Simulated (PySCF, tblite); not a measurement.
# C₇H₉ClGe: geometry, infrared bands and NMR shifts

Wanted: the infrared bands and NMR shifts of C₇H₉ClGe (`C#C[C@@H]1C=C[C@H](Cl)[GeH2][CH2]1`), by calculation.

Computed with tblite 0.8.0 and PySCF 2.14.0, with density-fitted response routines of our own, on a single molecule in the gas phase. Atoms are numbered from 0 throughout.

### 1 Starting geometry

18 atoms, charge 0, multiplicity 1; geometry from: force field or distance geometry start.

Bonds of the start (Å): C0–C1 1.22, C1–C2 1.45, C2–C3 1.52, C3–C4 1.34, C4–C5 1.52, C5–Cl6 1.78, C5–Ge7 1.94, Ge7–C8 1.95, C8–C2 1.54, C0–H9 1.05, C2–H10 1.12, C3–H11 1.09, C4–H12 1.09, C5–H13 1.11, Ge7–H14 1.55, Ge7–H15 1.56, C8–H16 1.11, C8–H17 1.11.

### 2 Optimising the geometry with GFN2-xTB

Job settings and geometry (Å):

```
{"job": {"kind": "relax", "xc": "GFN2-xTB", "basis": "xTB"}, "charge": 0, "multiplicity": 1}
C      3.410600    -1.234800    -0.001700
C      2.297200    -0.752300    -0.145800
C      0.970100    -0.181300    -0.298900
C      0.698700     0.858000     0.773200
C     -0.456500     1.538000     0.866100
C     -1.572800     1.372500    -0.147200
Cl    -3.070900     2.123400     0.445000
Ge    -1.863300    -0.515900    -0.472800
C     -0.088400    -1.298300    -0.273400
H      4.363100    -1.650200     0.122400
H      0.929000     0.325700    -1.293900
H      1.449000     1.025400     1.547400
H     -0.594400     2.234200     1.694400
H     -1.269000     1.857900    -1.101000
H     -2.408700    -0.720100    -1.914000
H     -2.829300    -1.118100     0.596900
H     -0.052000    -1.838600     0.695900
H      0.078800    -2.019100    -1.104100
```

Command:

```bash
> OMP_NUM_THREADS=1 python probes_run.py task.json out
```

This one command runs all jobs of the session in turn.

The log of the run:

```text
step      E/eV     max force
  0    -705.71236    2.765
  1    -705.63125    7.823
  2    -705.85702    0.674
  3    -705.87369    0.597
  4    -705.89013    0.334
  5    -705.90166    0.302
  6    -705.90972    0.236
  7    -705.91579    0.202
  8    -705.92052    0.169
  9    -705.92455    0.187
 10    -705.92676    0.116
 11    -705.92772    0.063
 12    -705.92825    0.050
 13    -705.92875    0.056
 14    -705.92916    0.050
 15    -705.92940    0.038
 16    -705.92954    0.027
 17    -705.92965    0.035
 18    -705.92976    0.034
 19    -705.92987    0.023
 20    -705.92994    0.018
 21    -705.93000    0.019
 22    -705.93004    0.020
 23    -705.93008    0.021
 24    -705.93015    0.025
 25    -705.93021    0.027
 26    -705.93026    0.019
 27    -705.93029    0.015
 28    -705.93033    0.019
 29    -705.93037    0.022
 30    -705.93042    0.027
 31    -705.93046    0.022
 32    -705.93051    0.018
 33    -705.93058    0.022
 34    -705.93065    0.023
 35    -705.93071    0.024
 36    -705.93075    0.016
 37    -705.93078    0.013
 38    -705.93082    0.016
 39    -705.93086    0.016
 40    -705.93091    0.017
 41    -705.93095    0.016
 42    -705.93101    0.021
 43    -705.93106    0.019
 44    -705.93111    0.015
 45    -705.93114    0.014
 46    -705.93118    0.014
 47    -705.93122    0.021
 48    -705.93127    0.022
 49    -705.93132    0.016
 50    -705.93136    0.019
 51    -705.93138    0.015
 52    -705.93140    0.011
 53    -705.93142    0.012
 54    -705.93144    0.014
 55    -705.93146    0.012
 56    -705.93148    0.012
 57    -705.93149    0.012
 58    -705.93151    0.011
 59    -705.93153    0.008
```

Along the way: (not every step is listed) (the energy doesn't fall at every step)

```csv
step,energy from step 0 (eV),largest force (eV/Å)
0,0.0000,2.7647
1,0.0811,7.8226
2,-0.1447,0.6744
3,-0.1613,0.5968
4,-0.1778,0.3338
5,-0.1893,0.3024
6,-0.1974,0.2365
7,-0.2034,0.2023
8,-0.2082,0.1686
12,-0.2159,0.0501
16,-0.2172,0.0268
20,-0.2176,0.0177
24,-0.2178,0.0247
28,-0.2180,0.0190
32,-0.2182,0.0185
36,-0.2184,0.0164
40,-0.2186,0.0166
44,-0.2188,0.0154
48,-0.2189,0.0216
52,-0.2190,0.0110
54,-0.2191,0.0136
55,-0.2191,0.0121
56,-0.2191,0.0117
57,-0.2191,0.0124
58,-0.2192,0.0112
59,-0.2192,0.0076
```

Distances of close pairs at the start and the end, largest changes first:

```csv
bond,before (Å),after (Å),change (Å)
Ge7–H15,1.562,1.500,-0.062
C5–Ge7,1.938,2.000,+0.061
Ge7–H14,1.554,1.507,-0.048
Ge7–C8,1.950,1.984,+0.034
C4–C5,1.517,1.486,-0.030
C0–C1,1.222,1.197,-0.025
C8–H17,1.112,1.089,-0.023
C8–H16,1.110,1.090,-0.020
```

The final coordinates are the input of the step that follows.

### 3 Vibrational analysis with GFN2-xTB

Job settings and geometry (Å):

```
{"job": {"kind": "ir", "xc": "GFN2-xTB", "basis": "xTB"}, "charge": 0, "multiplicity": 1}
C      3.389142    -1.189560    -0.030998
C      2.295835    -0.721413    -0.162039
C      0.957320    -0.176057    -0.287561
C      0.678362     0.820644     0.805998
C     -0.449239     1.515891     0.873583
C     -1.520620     1.378736    -0.147634
Cl    -3.021648     2.198499     0.359327
Ge    -1.892591    -0.558527    -0.475035
C     -0.075444    -1.324810    -0.257017
H      4.353476    -1.589113     0.071177
H      0.882736     0.329734    -1.261452
H      1.443298     0.939410     1.559251
H     -0.624420     2.205117     1.686612
H     -1.217269     1.865610    -1.079128
H     -2.480238    -0.738059    -1.850754
H     -2.889866    -1.060290     0.526365
H      0.003109    -1.845165     0.698025
H      0.159298    -2.044329    -1.040377
```

The log of the run:

```text
mode    cm-1     km/mol
  1      44.5      0.49
  2      84.8      0.52
  3     111.4      0.30
  4     150.0      1.55
  5     205.3      1.18
  6     230.0      5.17
  7     251.0      1.06
  8     296.5      1.62
  9     381.3      5.09
 10     409.7     25.53
 11     428.4     10.62
 12     494.0     22.04
 13     517.5      2.79
 14     576.2     35.32
 15     618.1     34.13
 16     630.9     51.63
 17     646.0     82.12
 18     664.4     14.86
 19     682.6     62.15
 20     742.2     27.09
 21     778.0     48.63
 22     802.1     52.22
 23     833.1    153.48
 24     896.9      0.95
 25     929.9      6.04
 26    1027.6      5.24
 27    1040.7      6.16
 28    1077.7     11.94
 29    1094.6     17.21
 30    1112.0      5.10
 31    1171.6     15.51
 32    1182.3      5.17
 33    1214.8      4.84
 34    1245.4      1.41
 35    1273.1      3.24
 36    1337.2      6.12
 37    1451.1      1.80
 38    1686.4      6.45
 39    1946.4    250.30
 40    2031.3    383.11
 41    2291.9     14.05
 42    2857.5     32.95
 43    2884.2     10.10
 44    2975.1     27.83
 45    2990.8     19.65
 46    3069.8     11.98
 47    3085.9     32.47
 48    3398.3      3.42
```

Which atoms move in the most intense modes:

```csv
cm⁻¹,km/mol,atoms
631,51.6,"H14 27 %, H9 24 %, C5 12 %"
646,82.1,"H15 50 %, C5 12 %"
683,62.1,"H9 48 %, C8 24 %"
778,48.6,"C5 25 %, C8 16 %"
802,52.2,"C5 26 %, H15 14 %, C8 11 %"
833,153.5,"H14 41 %, H15 37 %"
1946,250.3,"H14 79 %, H15 20 %"
2031,383.1,"H15 79 %, H14 20 %"
```

### 4 NMR shieldings: PBE0/pcSseg-1

The job, as its differences from that of step 3:

```diff
@@ -1,2 +1,2 @@
-{"job": {"kind": "ir", "xc": "GFN2-xTB", "basis": "xTB"}, "charge": 0, "multiplicity": 1}
+{"job": {"kind": "nmr", "xc": "PBE0", "basis": "pcSseg-1"}, "charge": 0, "multiplicity": 1}
 C      3.389142    -1.189560    -0.030998
```

Method: GIAO PBE0/pcSseg-1 NMR shielding, non-relativistic, gas phase.

The log of the run:

```text
coarse grid: 72240 points
cycle   1  E = -2808.1614720528  dE =  5.811e-01  |g| = 9.321e-01  |ddm| = 4.322e+00
cycle   2  E = -2808.1483044409  dE =  1.317e-02  |g| = 9.297e-01  |ddm| = 1.325e+00
cycle   3  E = -2808.2463547758  dE = -9.805e-02  |g| = 1.062e-01  |ddm| = 7.404e-01
cycle   4  E = -2808.2476055848  dE = -1.251e-03  |g| = 5.850e-02  |ddm| = 1.529e-01
cycle   5  E = -2808.2484495246  dE = -8.439e-04  |g| = 1.414e-02  |ddm| = 6.576e-02
cycle   6  E = -2808.2484925612  dE = -4.304e-05  |g| = 4.708e-03  |ddm| = 1.647e-02
cycle   7  E = -2808.2484966411  dE = -4.080e-06  |g| = 2.455e-03  |ddm| = 5.489e-03
final grid: 151592 points
cycle   8  E = -2808.2484723184  dE =  4.948e-06  |g| = 5.145e-03  |ddm| = 6.680e-03
cycle   9  E = -2808.2484469173  dE =  2.540e-05  |g| = 1.135e-02  |ddm| = 1.194e-02
cycle  10  E = -2808.2484787537  dE = -3.184e-05  |g| = 5.773e-04  |ddm| = 8.271e-03
cycle  11  E = -2808.2484788327  dE = -7.903e-08  |g| = 8.956e-05  |ddm| = 6.134e-04
cycle  12  E = -2808.2484788347  dE = -2.003e-09  |g| = 1.264e-05  |ddm| = 1.015e-04
cycle  13  E = -2808.2484788348  dE = -2.910e-11  |g| = 3.253e-06  |ddm| = 1.131e-05
converged SCF energy = -2808.2484788348

GIAO shielding tensors (ppm)
atom      isotropic    diamagn.    paramagn.     s11        s22        s33       span
  0 C      111.069     258.710    -147.641     41.285     45.543    246.379    205.094
  1 C       93.456     253.754    -160.298    -15.235     -3.227    298.830    314.065
  2 C      159.004     247.190     -88.186    151.019    161.054    164.940     13.921
  3 C       46.427     253.153    -206.726    -55.113     55.593    138.801    193.913
  4 C       43.786     251.145    -207.359    -59.958     63.372    127.943    187.901
  5 C      142.656     245.600    -102.944    121.478    140.353    166.135     44.657
  6 Cl     820.814    1144.969    -324.155    625.011    760.490   1076.940    451.929
  7 Ge    1455.701    2752.232   -1296.531   1349.198   1454.853   1563.052    213.854
  8 C      169.323     248.350     -79.027    149.092    166.930    191.948     42.856
  9 H       30.059      34.296      -4.238     24.817     24.946     40.412     15.595
 10 H       29.045      28.989       0.055     23.397     29.915     33.821     10.424
 11 H       25.577      30.858      -5.281     22.124     26.008     28.599      6.475
 12 H       25.426      30.259      -4.833     21.929     25.582     28.768      6.839
 13 H       27.791      28.331      -0.540     21.876     28.578     32.920     11.044
 14 H       27.378      27.959      -0.581     20.750     22.217     39.167     18.418
 15 H       27.848      27.872      -0.023     21.056     23.011     39.478     18.422
 16 H       30.588      29.568       1.019     25.467     29.284     37.012     11.545
 17 H       30.335      29.379       0.956     24.500     29.294     37.212     12.712
```

Wall time 98 s (1 thread of Arm Neoverse N1, shared host); peak memory 0.97 GiB.

The references, computed at this level on geometries of the same kind, shield at (ppm): ¹H TMS 31.72, ¹³C TMS 186.9, ⁷³Ge GeMe4 1331, ³⁵Cl HCl 950. Their shielding less the atom's gives the shift. The references are single molecules in the gas phase.

```csv
atoms,environment,σ (ppm),δ (ppm)
C4,alkene CH,43.8,143.1
C3,alkene CH,46.4,140.5
C1,alkyne carbon,93.5,93.5
C0,terminal alkyne carbon,111.1,75.9
C5,allylic sp3 CH bonded to Cl and Ge,142.7,44.3
C2,allylic sp3 CH,159.0,27.9
C8,sp3 CH2 bonded to Ge,169.3,17.6
H12,hydrogen on an alkene CH,25.43,6.29
H11,hydrogen on an alkene CH,25.58,6.14
H14,"hydrogen on a germanium bonded to 2 C, in a 6-membered ring",27.38,4.34
H13,hydrogen on an allylic sp3 CH bonded to Cl and Ge,27.79,3.93
H15,"hydrogen on a germanium bonded to 2 C, in a 6-membered ring",27.85,3.87
H10,hydrogen on an allylic sp3 CH,29.04,2.67
H9,hydrogen on a terminal alkyne carbon,30.06,1.66
H17,hydrogen on an sp3 CH2 bonded to Ge,30.34,1.38
H16,hydrogen on an sp3 CH2 bonded to Ge,30.59,1.13
Cl6,chlorine bonded to C,821,129
Ge7,"germanium bonded to 2 C, 2 H, in a 6-membered ring",1456,-125
```

Charges from the same density, by scheme (e):

```csv
atoms,Mulliken,IAO,Hirshfeld,ESP fit
C0,-0.43,-0.25,-0.12,-0.29
C1,0.36,-0.02,-0.04,-0.37
C2,-0.29,-0.13,-0.01,0.81
C3,-0.08,-0.16,-0.05,-0.54
C4,-0.03,-0.16,-0.06,0.03
C5,-0.48,-0.34,-0.07,-0.43
Cl6,-0.11,-0.10,-0.07,-0.10
Ge7,0.52,0.64,0.34,0.40
C8,-0.41,-0.49,-0.14,-0.48
```

Mayer bond orders: C0–C1 2.46, C1–C2 1.08, C2–C3 0.98, C3–C4 1.93, C4–C5 0.95, C5–Cl6 0.98, C5–Ge7 0.81, Ge7–C8 0.93, C8–C2 0.98.

Ring of atoms C2, C3, C4, C5, Ge7, C8: NICS(0) -3.3, NICS(1) -4.1, NICS(1)zz 0.3 ppm (means of both faces).

### 5 What came out

```
                                 quantity                                                     value
strongest single infrared mode (GFN2-xTB)                                     2031 cm⁻¹, 383 km/mol
             zero-point energy (GFN2-xTB)                                             79.8 kcal/mol
   ¹³C shifts against TMS (PBE0/pcSseg-1)            143.1, 140.5, 93.5, 75.9, 44.3, 27.9, 17.6 ppm
    ¹H shifts against TMS (PBE0/pcSseg-1)  6.29, 6.14, 4.34, 3.93, 3.87, 2.67, 1.66, 1.38, 1.13 ppm
  ³⁵Cl shifts against HCl (PBE0/pcSseg-1)                                                   129 ppm
⁷³Ge shifts against GeMe4 (PBE0/pcSseg-1)                                                  -125 ppm
```

What this shows: The optimisation took 59 steps and gained 0.219 eV; among the close pairs (by a distance rule), Ge7–H15 changed most, from 1.562 to 1.500 Å. All 48 modes are real, so the xTB geometry is a minimum. The strongest single mode, at 2031 cm⁻¹, moves mainly H15. GFN2-xTB is a fitted tight-binding method: band positions and strengths are rough. Its intensities can rank the bands wrongly. At PBE0/pcSseg-1: The largest span, 452 ppm, is at Cl6, where the paramagnetic term is -324 ppm. Spin-orbit coupling is left out, which matters for shieldings and couplings at and beside the heavy atoms.
